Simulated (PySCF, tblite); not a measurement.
# CH₂F₃NO₄S₂: changes of charge

Wanted: changes of charge for CH₂F₃NO₄S₂ (`O=S(=O)(F)NS(=O)(=O)C(F)F`).

Programs: tblite 0.8.0 and PySCF 2.14.0, with routines of our own; each step states its level. All values are computed. Atoms count from 0.

## Step 1: The system as given

13 atoms, charge 0, multiplicity 1; geometry from: start built from the parent or by distance geometry.

## Step 2: Optimising the geometry with GFN2-xTB

Job settings and geometry (Å):

```
{"job": {"kind": "relax", "xc": "GFN2-xTB", "basis": "xTB"}, "charge": 0, "multiplicity": 1}
O      1.782900     1.281700    -2.006100
S      1.397700     0.912000    -0.677700
O      0.675100     1.781800     0.208000
F      2.772500     0.627300     0.075400
N      0.607600    -0.532800    -0.758500
S     -0.174700    -1.114500     0.561300
O     -0.747800    -2.360000     0.116800
O      0.803200    -1.099200     1.664900
C     -1.499900     0.096600     0.893600
F     -2.610300    -0.489000     1.464200
F     -1.945700     0.656800    -0.282900
H      0.087900    -0.644700    -1.635400
H     -1.157200     0.884800     1.583800
```

Launch:

```sh
OMP_NUM_THREADS=1 python redox_run.py task.json out
```

This one command runs all jobs of the session in turn.

The log of the run:

```text
step      E/eV     max force
  0   -1170.87896    3.284
  1   -1171.11198    2.006
  2   -1171.15216    0.826
  3   -1171.17028    0.503
  4   -1171.19235    0.444
  5   -1171.22614    0.395
  6   -1171.23802    0.536
  7   -1171.25648    0.391
  8   -1171.27336    0.368
  9   -1171.28815    0.270
 10   -1171.29457    0.228
 11   -1171.30208    0.255
 12   -1171.31064    0.282
 13   -1171.32145    0.284
 14   -1171.33102    0.249
 15   -1171.33837    0.246
 16   -1171.34458    0.208
 17   -1171.34929    0.205
 18   -1171.35236    0.147
 19   -1171.35453    0.121
 20   -1171.35629    0.114
 21   -1171.35791    0.117
 22   -1171.35951    0.111
 23   -1171.36123    0.135
 24   -1171.36304    0.104
 25   -1171.36462    0.098
 26   -1171.36556    0.099
 27   -1171.36666    0.084
 28   -1171.36789    0.101
 29   -1171.36901    0.065
 30   -1171.36984    0.070
 31   -1171.37053    0.068
 32   -1171.37135    0.110
 33   -1171.37225    0.112
 34   -1171.37292    0.067
 35   -1171.37329    0.052
 36   -1171.37356    0.041
 37   -1171.37390    0.061
 38   -1171.37431    0.065
 39   -1171.37468    0.044
 40   -1171.37496    0.047
 41   -1171.37521    0.043
 42   -1171.37547    0.046
 43   -1171.37568    0.036
 44   -1171.37581    0.023
 45   -1171.37589    0.022
 46   -1171.37598    0.031
 47   -1171.37614    0.041
 48   -1171.37637    0.049
 49   -1171.37665    0.043
 50   -1171.37693    0.042
 51   -1171.37719    0.046
 52   -1171.37751    0.054
 53   -1171.37793    0.061
 54   -1171.37833    0.062
 55   -1171.37860    0.038
 56   -1171.37877    0.073
 57   -1171.37891    0.036
 58   -1171.37904    0.023
 59   -1171.37911    0.026
 60   -1171.37916    0.022
 61   -1171.37920    0.018
 62   -1171.37924    0.017
 63   -1171.37927    0.021
 64   -1171.37930    0.024
 65   -1171.37933    0.021
 66   -1171.37937    0.020
 67   -1171.37944    0.022
 68   -1171.37954    0.028
 69   -1171.37968    0.034
 70   -1171.37985    0.047
 71   -1171.38004    0.043
 72   -1171.38020    0.095
 73   -1171.37994    0.149
 74   -1171.38047    0.038
 75   -1171.38056    0.034
 76   -1171.38084    0.029
 77   -1171.38097    0.034
 78   -1171.38124    0.042
 79   -1171.38131    0.024
 80   -1171.38137    0.017
 81   -1171.38141    0.017
 82   -1171.38148    0.018
 83   -1171.38152    0.016
 84   -1171.38155    0.012
 85   -1171.38156    0.010
 86   -1171.38158    0.010
 87   -1171.38160    0.015
 88   -1171.38163    0.015
 89   -1171.38166    0.012
 90   -1171.38168    0.011
 91   -1171.38170    0.014
 92   -1171.38173    0.015
 93   -1171.38178    0.016
 94   -1171.38184    0.017
 95   -1171.38187    0.013
 96   -1171.38189    0.009
```

Step by step: (not every step is listed)

```csv
step,energy from step 0 (eV),largest force (eV/Å)
0,0.0000,3.2845
1,-0.2330,2.0058
2,-0.2732,0.8256
3,-0.2913,0.5029
4,-0.3134,0.4443
5,-0.3472,0.3950
6,-0.3591,0.5361
7,-0.3775,0.3910
8,-0.3944,0.3683
16,-0.4656,0.2077
24,-0.4841,0.1036
32,-0.4924,0.1098
40,-0.4960,0.0466
48,-0.4974,0.0494
56,-0.4998,0.0728
64,-0.5003,0.0238
72,-0.5012,0.0945
80,-0.5024,0.0175
88,-0.5027,0.0152
91,-0.5027,0.0137
92,-0.5028,0.0147
93,-0.5028,0.0164
94,-0.5029,0.0170
95,-0.5029,0.0132
96,-0.5029,0.0088
```

Close pairs (by a distance rule), those that changed most:

```csv
bond,before (Å),after (Å),change (Å)
S5–O7,1.475,1.415,-0.059
S5–C8,1.826,1.871,+0.045
C8–F9,1.379,1.337,-0.042
C8–F10,1.377,1.338,-0.039
N4–S5,1.641,1.679,+0.038
S1–O2,1.436,1.407,-0.029
O0–S1,1.432,1.406,-0.025
S1–N4,1.649,1.625,-0.023
```

The end geometry stands in the next job.

## Step 3: Infrared spectrum with GFN2-xTB

Job settings and geometry (Å):

```
{"job": {"kind": "ir", "xc": "GFN2-xTB", "basis": "xTB"}, "charge": 0, "multiplicity": 1}
O      1.579017     1.562589    -1.870216
S      1.286221     0.923832    -0.652094
O      0.690917     1.593372     0.433298
F      2.672467     0.298746    -0.143624
N      0.431457    -0.438933    -0.883829
S     -0.163511    -1.050854     0.561668
O     -0.737155    -2.317376     0.278938
O      0.835523    -0.940566     1.558307
C     -1.520993     0.191012     0.902222
F     -2.581427    -0.489068     1.349466
F     -1.860299     0.744606    -0.267614
H      0.572533    -1.033161    -1.679463
H     -1.213526     0.956774     1.620302
```

The log of the run:

```text
mode    cm-1     km/mol
  1      46.9      0.64
  2      82.2      1.78
  3      99.4      1.21
  4     134.4      0.81
  5     160.6     10.30
  6     191.4      8.89
  7     216.3     21.85
  8     249.1     10.43
  9     270.4     43.60
 10     307.9     41.14
 11     322.5     11.29
 12     365.7     27.15
 13     384.8     61.61
 14     444.5     27.90
 15     468.1    213.11
 16     497.3    195.12
 17     521.2     44.56
 18     541.2    106.53
 19     660.1     52.86
 20     697.0    405.67
 21     738.4    220.91
 22     819.0    185.87
 23    1009.2    242.26
 24    1085.8     41.79
 25    1090.2    117.84
 26    1102.7    237.92
 27    1172.2    597.83
 28    1185.3     50.70
 29    1213.5      1.25
 30    1335.1    514.72
 31    1380.2    592.02
 32    2962.7      5.80
 33    3505.1     65.22
ZPE 151.090  H(298)-E 184.415  G(298)-E 53.071 kJ/mol  S 440.53 J/(mol K)
```

Which atoms move in the most intense modes:

```csv
cm⁻¹,km/mol,atoms
468,213.1,"O7 15 %, S5 14 %, O6 14 %, S1 13 %"
697,405.7,"F3 42 %, S1 32 %"
738,220.9,"H11 39 %, N4 27 %, S5 18 %"
1009,242.3,"N4 47 %, H11 42 %"
1103,237.9,"C8 46 %, H12 23 %, F10 18 %"
1172,597.8,"O2 30 %, O0 25 %, S1 19 %"
1335,514.7,"S5 43 %, O7 29 %, O6 25 %"
1380,592.0,"S1 44 %, O0 28 %, O2 25 %"
```

## Step 4: Geometry optimisation at PBE0-D3(BJ)/ma-def2-SVP

The job, as its differences from that of step 3:

```diff
@@ -1,2 +1,2 @@
-{"job": {"kind": "ir", "xc": "GFN2-xTB", "basis": "xTB"}, "charge": 0, "multiplicity": 1}
+{"job": {"xc": "PBE0", "basis": "ma-def2-SVP", "d3": "d3bj", "grid": 1, "kind": "geom"}, "charge": 0, "multiplicity": 1}
 O      1.579017     1.562589    -1.870216
```

The log of the run:

```text
step   0  E = -1488.99034655  max force = 0.037927
step   1  E = -1489.00394237  max force = 0.015115
step   2  E = -1489.00879684  max force = 0.008252
step   3  E = -1489.01042157  max force = 0.003278
step   4  E = -1489.01110757  max force = 0.002418
step   5  E = -1489.01121859  max force = 0.001286
step   6  E = -1489.01125761  max force = 0.001246
step   7  E = -1489.01130459  max force = 0.001229
step   8  E = -1489.01132231  max force = 0.000403
step   9  E = -1489.01134565  max force = 0.000404
step  10  E = -1489.01137264  max force = 0.000334
step  11  E = -1489.01139148  max force = 0.000367
step  12  E = -1489.01139930  max force = 0.000255
optimisation converged
```

Wall time 9.7 min (1 thread of Arm Neoverse N1, shared host); peak memory 0.9 GiB.

Step by step:

```csv
step,energy from step 0 (eV),largest force component (eV/Å)
0,0.0000,1.9503
1,-0.3700,0.7772
2,-0.5021,0.4243
3,-0.5463,0.1686
4,-0.5649,0.1243
5,-0.5680,0.0661
6,-0.5690,0.0641
7,-0.5703,0.0632
8,-0.5708,0.0207
9,-0.5714,0.0208
10,-0.5721,0.0172
11,-0.5727,0.0189
12,-0.5729,0.0131
```

Close pairs (by a distance rule), those that changed most:

```csv
bond,before (Å),after (Å),change (Å)
S1–O2,1.407,1.437,+0.030
S5–O7,1.415,1.445,+0.029
O0–S1,1.406,1.434,+0.028
S5–O6,1.419,1.447,+0.028
N4–S5,1.679,1.706,+0.027
S1–N4,1.625,1.650,+0.025
N4–H11,1.003,1.022,+0.019
S5–C8,1.871,1.859,-0.012
```

The final coordinates are the input of the step that follows.

```csv
at the end point,value
point group (found at 0.08 Å tolerance),C1
"rotational constants (GHz, main isotopes)","1.548, 0.594, 0.547"
dipole moment (D),1.65
```

## Step 5: Single point (CH₂F₃NO₄S₂): wB97X-D3(BJ)/ma-def2-SVP

Geometry: PBE0-D3(BJ)/ma-def2-SVP.

Job settings and geometry (Å):

```
{"job": {"kind": "sp", "xc": "wB97X", "basis": "ma-def2-SVP", "d3": "d3bj", "grid": 2}, "charge": 0, "multiplicity": 1}
O      1.800523     1.358254    -2.045643
S      1.519063     0.933063    -0.704872
O      1.142044     1.802687     0.375250
F      2.812984     0.146150    -0.205374
N      0.416273    -0.291507    -0.793537
S     -0.315050    -1.086642     0.526289
O     -0.949695    -2.237810    -0.077468
O      0.626013    -1.153261     1.620207
C     -1.600953     0.172595     0.991120
F     -2.304030    -0.346956     1.991374
F     -2.386613     0.379437    -0.060756
H      0.315100    -0.755024    -1.698536
H     -1.082145     1.096941     1.297511
```

The log of the run:

```text
coarse grid: 14240 points
cycle   1  E = -1489.2112325524  dE =  3.664e+00  |g| = 1.796e+00  |ddm| = 4.827e+00
cycle   2  E = -1488.6485964034  dE =  5.626e-01  |g| = 2.612e+00  |ddm| = 5.605e+00
cycle   3  E = -1489.8570017685  dE = -1.208e+00  |g| = 1.892e-01  |ddm| = 3.256e+00
cycle   4  E = -1489.8624715463  dE = -5.470e-03  |g| = 9.513e-02  |ddm| = 3.286e-01
cycle   5  E = -1489.8642047428  dE = -1.733e-03  |g| = 1.333e-02  |ddm| = 1.118e-01
cycle   6  E = -1489.8642438217  dE = -3.908e-05  |g| = 5.374e-03  |ddm| = 2.652e-02
cycle   7  E = -1489.8642499191  dE = -6.097e-06  |g| = 2.194e-03  |ddm| = 8.503e-03
final grid: 136080 points
cycle   8  E = -1490.0728034490  dE = -4.062e-05  |g| = 1.000e-02  |ddm| = 5.281e-02
cycle   9  E = -1490.0727956383  dE =  7.811e-06  |g| = 1.236e-02  |ddm| = 1.829e-02
cycle  10  E = -1490.0728216765  dE = -2.604e-05  |g| = 9.182e-04  |ddm| = 1.092e-02
cycle  11  E = -1490.0728218379  dE = -1.615e-07  |g| = 3.320e-04  |ddm| = 1.406e-03
cycle  12  E = -1490.0728218622  dE = -2.426e-08  |g| = 1.294e-04  |ddm| = 6.384e-04
cycle  13  E = -1490.0728218662  dE = -3.984e-09  |g| = 3.161e-05  |ddm| = 2.101e-04
converged SCF energy = -1490.0728218662
```

It took 40 s on 1 thread of Arm Neoverse N1, shared host; peak memory 0.79 GiB.

## Step 6: Single point (CH₂F₃NO₄S₂+ (doublet)): wB97X-D3(BJ)/ma-def2-SVP

Geometry: PBE0-D3(BJ)/ma-def2-SVP, that of another charge or spin state.

The job, as its differences from that of step 5:

```diff
@@ -1,2 +1,2 @@
-{"job": {"kind": "sp", "xc": "wB97X", "basis": "ma-def2-SVP", "d3": "d3bj", "grid": 2}, "charge": 0, "multiplicity": 1}
+{"job": {"kind": "sp", "xc": "wB97X", "basis": "ma-def2-SVP", "d3": "d3bj", "grid": 2}, "charge": 1, "multiplicity": 2}
 O      1.800523     1.358254    -2.045643
```

The log of the run:

```text
final grid: 136080 points
cycle   1  E = -1489.6120561084  dE = -1.514e-09  |g| = 2.689e-05  |ddm| = 9.557e-05
converged SCF energy = -1489.6120561084
```

Run time: 8.5 min. Hardware: 1 thread of Arm Neoverse N1, shared host; peak memory 0.85 GiB.

## Step 7: Relaxing the molecule with GFN2-xTB

This step treats CH2F3NO4S2+ (doublet), labelled `O=S(=O)(F)[NH+]S(=O)(=O)C(F)F` (the label fixes atoms and charge, not where charge and spin sit).

Job settings and geometry (Å):

```
{"job": {"kind": "relax", "xc": "GFN2-xTB", "basis": "xTB"}, "charge": 1, "multiplicity": 2}
O      1.816800     1.352100    -2.050900
S      1.508300     0.941700    -0.727900
O      1.159500     1.795100     0.378400
F      2.810500     0.160800    -0.226000
N      0.413000    -0.295300    -0.782200
S     -0.326000    -1.088400     0.517500
O     -0.949300    -2.232000    -0.088500
O      0.637500    -1.144200     1.625200
C     -1.591900     0.165800     0.989900
F     -2.313400    -0.349600     1.996700
F     -2.393500     0.375500    -0.067600
H      0.306600    -0.761700    -1.698700
H     -1.093300     1.099300     1.314100
```

The log of the run:

```text
step      E/eV     max force
  0   -1154.86918    4.061
  1   -1155.29746    2.440
  2   -1155.43938    1.610
  3   -1155.49978    1.621
  4   -1155.54105    0.445
  5   -1155.55525    0.325
  6   -1155.57064    0.358
  7   -1155.58281    0.440
  8   -1155.60525    0.464
  9   -1155.62767    0.772
 10   -1155.65327    0.630
 11   -1155.67948    0.397
 12   -1155.70068    0.406
 13   -1155.71804    0.348
 14   -1155.73132    0.425
 15   -1155.74378    0.327
 16   -1155.75383    0.296
 17   -1155.76059    0.184
 18   -1155.76427    0.184
 19   -1155.76668    0.136
 20   -1155.76867    0.148
 21   -1155.77057    0.120
 22   -1155.77214    0.112
 23   -1155.77348    0.090
 24   -1155.77438    0.064
 25   -1155.77489    0.048
 26   -1155.77525    0.055
 27   -1155.77567    0.078
 28   -1155.77609    0.067
 29   -1155.77637    0.040
 30   -1155.77654    0.035
 31   -1155.77669    0.049
 32   -1155.77685    0.049
 33   -1155.77698    0.029
 34   -1155.77706    0.024
 35   -1155.77713    0.026
 36   -1155.77721    0.038
 37   -1155.77730    0.031
 38   -1155.77735    0.015
 39   -1155.77738    0.014
 40   -1155.77741    0.023
 41   -1155.77746    0.033
 42   -1155.77753    0.031
 43   -1155.77759    0.017
 44   -1155.77764    0.018
 45   -1155.77768    0.023
 46   -1155.77773    0.027
 47   -1155.77777    0.018
 48   -1155.77780    0.015
 49   -1155.77783    0.020
 50   -1155.77789    0.033
 51   -1155.77799    0.047
 52   -1155.77812    0.047
 53   -1155.77826    0.027
 54   -1155.77836    0.026
 55   -1155.77846    0.030
 56   -1155.77856    0.040
 57   -1155.77866    0.032
 58   -1155.77873    0.028
 59   -1155.77879    0.029
 60   -1155.77888    0.038
 61   -1155.77902    0.053
 62   -1155.77920    0.049
 63   -1155.77934    0.025
 64   -1155.77942    0.023
 65   -1155.77944    0.049
 66   -1155.77952    0.030
 67   -1155.77957    0.018
 68   -1155.77964    0.012
 69   -1155.77966    0.013
 70   -1155.77968    0.012
 71   -1155.77971    0.009
```

Along the way: (not every step is listed)

```csv
step,energy from step 0 (eV),largest force (eV/Å)
0,0.0000,4.0609
1,-0.4283,2.4397
2,-0.5702,1.6104
3,-0.6306,1.6206
4,-0.6719,0.4449
5,-0.6861,0.3250
6,-0.7015,0.3575
7,-0.7136,0.4401
8,-0.7361,0.4644
13,-0.8489,0.3483
18,-0.8951,0.1841
23,-0.9043,0.0899
28,-0.9069,0.0672
33,-0.9078,0.0295
38,-0.9082,0.0146
43,-0.9084,0.0166
48,-0.9086,0.0150
53,-0.9091,0.0269
58,-0.9096,0.0285
63,-0.9102,0.0253
66,-0.9103,0.0301
67,-0.9104,0.0180
68,-0.9105,0.0122
69,-0.9105,0.0126
70,-0.9105,0.0124
71,-0.9105,0.0092
```

Close pairs (by a distance rule), those that changed most:

```csv
bond,before (Å),after (Å),change (Å)
S5–C8,1.844,2.115,+0.271
N4–S5,1.692,1.603,-0.089
S5–O7,1.469,1.401,-0.068
S1–N4,1.653,1.712,+0.059
C8–F9,1.342,1.295,-0.046
C8–F10,1.343,1.306,-0.037
S1–O2,1.440,1.406,-0.035
S1–F3,1.599,1.567,-0.032
```

The final coordinates are the input of the step that follows.

## Step 8: Harmonic vibrations with GFN2-xTB

Job settings and geometry (Å):

```
{"job": {"kind": "ir", "xc": "GFN2-xTB", "basis": "xTB"}, "charge": 1, "multiplicity": 2}
O      1.791810     1.479294    -1.892527
S      1.457812     0.893987    -0.675796
O      0.782117     1.527232     0.381610
F      2.670214     0.076045    -0.113048
N      0.443016    -0.458813    -0.941883
S     -0.098291    -1.103961     0.422413
O     -0.926330    -2.218162     0.209887
O      0.796394    -0.953467     1.489540
C     -1.568856     0.296105     1.013010
F     -2.339256    -0.402853     1.784922
F     -2.143680     0.554699    -0.131068
H      0.148595    -0.805889    -1.843960
H     -1.028806     1.134683     1.477009
```

The log of the run:

```text
mode    cm-1     km/mol
  1      22.8      3.30
  2      77.6      0.26
  3      98.7      2.62
  4     124.0      0.48
  5     149.5      2.04
  6     170.8     12.45
  7     191.4      2.56
  8     212.5      2.16
  9     246.9      4.94
 10     288.4     14.48
 11     328.9     29.58
 12     380.5    119.54
 13     381.7     57.96
 14     412.9     29.31
 15     418.5     28.92
 16     449.3    220.82
 17     469.2    285.16
 18     507.7     86.37
 19     524.5     40.11
 20     684.0    209.39
 21     733.1    291.33
 22     818.4    105.78
 23     889.6      5.22
 24    1007.5    182.25
 25    1122.0     31.46
 26    1153.3    171.40
 27    1168.2    334.49
 28    1180.9    124.49
 29    1259.6    265.72
 30    1372.2    324.90
 31    1420.7    444.69
 32    2862.2     88.03
 33    3396.6    180.81
ZPE 146.685  H(298)-E 181.420  G(298)-E 44.842 kJ/mol  S 458.09 J/(mol K)
```

The strongest bands and the atoms that carry them (share of the mass-weighted mode):

```csv
cm⁻¹,km/mol,atoms
449,220.8,"O2 16 %, S1 14 %, O7 14 %, O6 13 %"
469,285.2,"N4 24 %, S5 20 %, F3 13 %, O0 12 %"
684,209.4,"N4 46 %, H11 33 %, S1 16 %"
733,291.3,"F3 55 %, S1 30 %"
1168,334.5,"O7 20 %, O6 18 %, O2 14 %, S5 12 %"
1260,265.7,"C8 67 %, F9 20 %"
1372,324.9,"S5 43 %, O7 28 %, O6 26 %"
1421,444.7,"S1 45 %, O0 34 %, O2 20 %"
```

## Step 9: Relaxing the molecule at PBE0-D3(BJ)/ma-def2-SVP

This step treats CH₂F₃NO₄S₂+ (doublet), labelled `O=S(=O)(F)[NH+]S(=O)(=O)C(F)F` (the label fixes atoms and charge, not where charge and spin sit).

The job, as its differences from that of step 8:

```diff
@@ -1,2 +1,2 @@
-{"job": {"kind": "ir", "xc": "GFN2-xTB", "basis": "xTB"}, "charge": 1, "multiplicity": 2}
+{"job": {"xc": "PBE0", "basis": "ma-def2-SVP", "d3": "d3bj", "grid": 1, "kind": "geom"}, "charge": 1, "multiplicity": 2}
 O      1.791810     1.479294    -1.892527
```

The log of the run:

```text
step   0  E = -1488.57726498  max force = 0.049039
step   1  E = -1488.59425430  max force = 0.032869
step   2  E = -1488.59765246  max force = 0.021456
step   3  E = -1488.60074652  max force = 0.007825
step   4  E = -1488.60139314  max force = 0.009127
step   5  E = -1488.60232181  max force = 0.003902
step   6  E = -1488.60256608  max force = 0.003352
step   7  E = -1488.60267973  max force = 0.001358
step   8  E = -1488.60270592  max force = 0.000728
step   9  E = -1488.60270804  max force = 0.000541
step  10  E = -1488.60270234  max force = 0.000410
step  11  E = -1488.60270303  max force = 0.000288
step  12  E = -1488.60269961  max force = 0.000259
step  13  E = -1488.60269904  max force = 0.000282
optimisation converged
```

It took 18 min on 1 thread of Arm Neoverse N1, shared host; peak memory 0.89 GiB.

The steps of the relaxation:

```csv
step,energy from step 0 (eV),largest force component (eV/Å)
0,0.0000,2.5217
1,-0.4623,1.6902
2,-0.5548,1.1033
3,-0.6390,0.4024
4,-0.6566,0.4693
5,-0.6818,0.2006
6,-0.6885,0.1724
7,-0.6916,0.0698
8,-0.6923,0.0374
9,-0.6923,0.0278
10,-0.6922,0.0211
11,-0.6922,0.0148
12,-0.6921,0.0133
13,-0.6921,0.0145
```

Distances of close pairs at the start and the end, largest changes first:

```csv
bond,before (Å),after (Å),change (Å)
S5–C8,2.115,2.383,+0.269
S5–O7,1.401,1.445,+0.044
S5–O6,1.404,1.442,+0.038
N4–S5,1.603,1.640,+0.037
C8–F10,1.306,1.270,-0.036
O0–S1,1.391,1.423,+0.032
C8–F9,1.295,1.264,-0.031
S1–O2,1.406,1.435,+0.029
```

The next job starts from the end point, and lists it.

```csv
at the end point,value
point group (found at 0.08 Å tolerance),C1
"rotational constants (GHz, main isotopes)","1.404, 0.611, 0.533"
⟨S²⟩,0.754
```

## Step 10: Single point (CH2F3NO4S2): wB97X-D3(BJ)/ma-def2-SVP

Geometry: PBE0-D3(BJ)/ma-def2-SVP, that of another charge or spin state.

Job settings and geometry (Å):

```
{"job": {"kind": "sp", "xc": "wB97X", "basis": "ma-def2-SVP", "d3": "d3bj", "grid": 2}, "charge": 0, "multiplicity": 1}
O      1.698736     1.285974    -2.097207
S      1.520438     0.872945    -0.747370
O      0.952634     1.641047     0.323354
F      2.857923     0.248973    -0.217397
N      0.589816    -0.570362    -0.824044
S     -0.162769    -1.233239     0.474018
O     -1.003078    -2.321072     0.036704
O      0.646420    -1.130235     1.666284
C     -1.736871     0.456263     1.063774
F     -2.511357    -0.208329     1.809524
F     -2.218920     0.779998    -0.065407
H      0.314396    -0.908641    -1.755392
H     -0.962670     1.105588     1.513317
```

The log of the run:

```text
coarse grid: 14240 points
cycle   1  E = -1489.1866926341  dE =  3.641e+00  |g| = 1.723e+00  |ddm| = 4.890e+00
cycle   2  E = -1488.7274307238  dE =  4.593e-01  |g| = 2.419e+00  |ddm| = 4.337e+00
cycle   3  E = -1489.7864183486  dE = -1.059e+00  |g| = 1.980e-01  |ddm| = 2.443e+00
cycle   4  E = -1489.7925746868  dE = -6.156e-03  |g| = 9.739e-02  |ddm| = 2.934e-01
cycle   5  E = -1489.7944367534  dE = -1.862e-03  |g| = 1.521e-02  |ddm| = 1.239e-01
cycle   6  E = -1489.7944979148  dE = -6.116e-05  |g| = 6.855e-03  |ddm| = 3.824e-02
cycle   7  E = -1489.7945096573  dE = -1.174e-05  |g| = 3.317e-03  |ddm| = 1.340e-02
cycle   8  E = -1489.7945130107  dE = -3.353e-06  |g| = 8.891e-04  |ddm| = 8.152e-03
final grid: 136080 points
cycle   9  E = -1490.0000985246  dE = -3.882e-05  |g| = 1.073e-02  |ddm| = 5.076e-02
cycle  10  E = -1490.0000917095  dE =  6.815e-06  |g| = 1.284e-02  |ddm| = 1.862e-02
cycle  11  E = -1490.0001195982  dE = -2.789e-05  |g| = 1.007e-03  |ddm| = 1.011e-02
cycle  12  E = -1490.0001197916  dE = -1.934e-07  |g| = 3.784e-04  |ddm| = 1.531e-03
cycle  13  E = -1490.0001198262  dE = -3.463e-08  |g| = 1.140e-04  |ddm| = 6.337e-04
cycle  14  E = -1490.0001198299  dE = -3.693e-09  |g| = 3.502e-05  |ddm| = 2.563e-04
converged SCF energy = -1490.0001198299
```

It took 40 s on 1 thread of Arm Neoverse N1, shared host; peak memory 0.87 GiB.

(Part 1 of 2 ends here.)
